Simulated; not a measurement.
# MgSi4N: a trial structure relaxed

Where does this trial cell of MgSi4N go when cell and atoms are let free?

Program: an electronic-structure code. Level of theory: DFT PBE, scalar-relativistic, plane waves, PAW. These are calculated values, not measurements.

2 further runs of the same task are left out: 1 that didn't finish, 1 set aside as unsound or not needed.

### 1 Starting point

The structure is hexagonal, space group P6/mmm (No. 191). The conventional cell has a = 3.634 Å, b = 3.634 Å, c = 7.824 Å, α = 90.00°, β = 90.00°, γ = 120.00°. Mg (site symmetry 6/mmm) is surrounded by 8 Si at 2.10 to 2.64 Å. Si (site symmetry 6mm) has 1 N at 1.28 Å as nearest neighbours. Si (site symmetry -6m2) has 3 Si at 2.10 Å and 3 Mg at 2.10 Å as nearest neighbours. Around N (site symmetry 6/mmm) lie 2 Si at 1.28 Å.

As a file:

```cif
data_structure
_symmetry_space_group_name_H-M 'P6/mmm'
_symmetry_Int_Tables_number 191
_cell_length_a 3.6345
_cell_length_b 3.6345
_cell_length_c 7.8240
_cell_angle_alpha 90.000
_cell_angle_beta 90.000
_cell_angle_gamma 120.000
_cell_volume 89.50
loop_
_atom_site_label
_atom_site_type_symbol
_atom_site_symmetry_multiplicity
_atom_site_Wyckoff_symbol
_atom_site_fract_x
_atom_site_fract_y
_atom_site_fract_z
_atom_site_occupancy
Mg1 Mg 1 a 0.00000 0.00000 0.00000 1
Si1 Si 2 e 0.00000 0.00000 0.66306 1
Si2 Si 2 c 0.33333 0.66667 0.00000 1
N1 N 1 b 0.00000 0.00000 0.50000 1
```

A structure generator made this guess: random cell by space group and Wyckoff sites (P6/mmm, No. 191). Its size is a rough estimate.

### 2 Probe: one point on a coarse mesh

input.yaml

```yaml
crystal:
  lattice:
    - [3.63445931, 0.0, 0.0]
    - [-1.81722966, 3.14753409, 0.0]
    - [0.0, 0.0, 7.82396547]
  atoms:
    - { symbol: Mg, position: [0.0, 0.0, 0.0] }
    - { symbol: Si, position: [0.0, 0.0, 0.66306192] }
    - { symbol: Si, position: [0.0, 0.0, 0.33693808] }
    - { symbol: Si, position: [0.33333333, 0.66666667, 0.0] }
    - { symbol: Si, position: [0.66666667, 0.33333333, 0.0] }
    - { symbol: "N", position: [0.0, 0.0, 0.5] }
basis:
  ecutwfc: 420
kpoints:
  mp_grid: { grid: [6, 6, 2] }
hamiltonian:
  xc: pbe
scf:
  occupations: { method: gaussian, width: 0.1 }
  lower_state_search: "off"
output:
  forces: true
  stress: true
  eigenvalues: true
```

On the command line:

```console
dft run input.yaml --threads 1 --pin off --max-ram 2560MiB --backend cpu --events-out ev --progress --plain --runs-dir out
```

Output, shortened:

```text
Warning: RAYON_NUM_THREADS=1 ignored (pool sized by the plan → 1); use --threads N
[...]
Pseudopotentials: kind: paw
Pseudopotential: Mg, paw, valence charge 10, recommended cutoff 420 eV (normal), Mg.paw
Pseudopotential: Si, paw, valence charge 4, recommended cutoff 420 eV (normal), Si.paw
Pseudopotential: N, paw, valence charge 5, recommended cutoff 420 eV (normal), N.paw
Functional definition: PBE
[...]
Crystal: 6 atoms, lattice volume = 89.503 Å³
Basis set: ecut = 420 eV, 1743 PW (Γ), exchange–correlation on 50×50×108 points (8 copies of the dense FFT grid, shifted against one another)
Bands: 22, of which v1, the nominal top of the filled ones, is band 16 counted from 1 (15 counted from 0)
Symmetry: 24 space group operations
[...]
Free energy (F): -4829.149605 eV
[...]
E sigma→0 (E₀):  -4829.140929 eV
Entropy (-TS):   -0.017352 eV (-2.892 meV/atom)
Fermi energy:    8.837998 eV
[...]
--- Forces (eV/Å), atoms counted from 1 ---
  atom   1  Mg     0.00000000     0.00000000     0.00000000
  atom   2  Si    -0.00000000     0.00000000    38.16999243
  atom   3  Si     0.00000000     0.00000000   -38.16999243
  atom   4  Si     0.00000000    -0.00000000    -0.00000000
  atom   5  Si    -0.00000000     0.00000000     0.00000000
  atom   6  N     -0.00000000    -0.00000000     0.00000000
[...]
--- Stress (GPa, compression-positive) ---
       68.950236       0.000000       0.000000
        0.000000      68.950236       0.000000
        0.000000       0.000000     177.013327
  P = ⅓ Tr σ = 104.9713 GPa (1049.713 kbar)
--- Band table (eV; the first three rows and the last of 14) ---
[... band rows left out ...]
[...]
```

Wall time 1.8 s (1 thread of Arm Neoverse V2, shared host); peak memory 0.32 GiB.

From the probe: pressure 105.0 GPa, largest force 38.17 eV/Å, gap on this mesh none (metal). A cheap, loose relaxation comes first.

### 3 Spin check on a coarse mesh

input.yaml, as its differences from that of step 2:

```diff
@@ -11,3 +11,3 @@
     - { symbol: Si, position: [0.66666667, 0.33333333, 0.0] }
-    - { symbol: "N", position: [0.0, 0.0, 0.5] }
+    - { symbol: "N", position: [0.0, 0.0, 0.5], spin: 1.0 }
 basis:
@@ -25 +25,4 @@
   eigenvalues: true
+  populations: true
+magnetization:
+  spin_polarized: true
```

On the command line:

```console
dft run input.yaml --threads 1 --pin off --max-ram 2560MiB --backend cpu --events-out ev --progress --plain --runs-dir out
```

Output, shortened:

```text
[...]
SCF converged after 16 iterations
Magnetization: 0.0000 μB (15.5000 up, 15.5000 down)
Absolute magnetization: 0.0000 μB (∫|ρ↑−ρ↓|, with the PAW one-centre terms)
Spin contamination: 0.0000 ħ² per cell (⟨S²⟩ above its minimum at these occupations)
[...]
        0.000000       0.000000     177.014144
  P = ⅓ Tr σ = 104.9717 GPa (1049.717 kbar)
--- Band table (eV; the first three rows and the last of 28) ---
[... band rows left out ...]
[...]
--- Löwdin populations: 6 sites ---
  site symbol       q [e]    m [muB]
     0     Mg      8.3989     0.0000
     1     Si      3.5362     0.0000
     2     Si      3.5362     0.0000
     3     Si      4.4022     0.0000
     4     Si      4.4022     0.0000
     5      N      6.1096     0.0000
  spilling = 0.019835 (of n_electrons = 31.000000)
```

Run time: 6.1 s. Hardware: 1 thread of Arm Neoverse V2, shared host; peak memory 0.35 GiB.

Site by site:

| atom | Löwdin electrons |
| --- | --- |
| Mg1 | 8.40 |
| Si2 | 3.54 |
| Si3 | 3.54 |
| Si4 | 4.40 |
| Si5 | 4.40 |
| N6 | 6.11 |

The Löwdin counts miss 0.61 of the 31 electrons, which the atomic orbitals do not span, so they are no charges.

The same cell is solved with trial moments on N. The largest site moment that stays is 0.00 μB and the cell's total 0.00 μB. The workflow keeps spin only above 0.25 μB on a site, so the next run goes without spin.

[end of part 1 of 3]
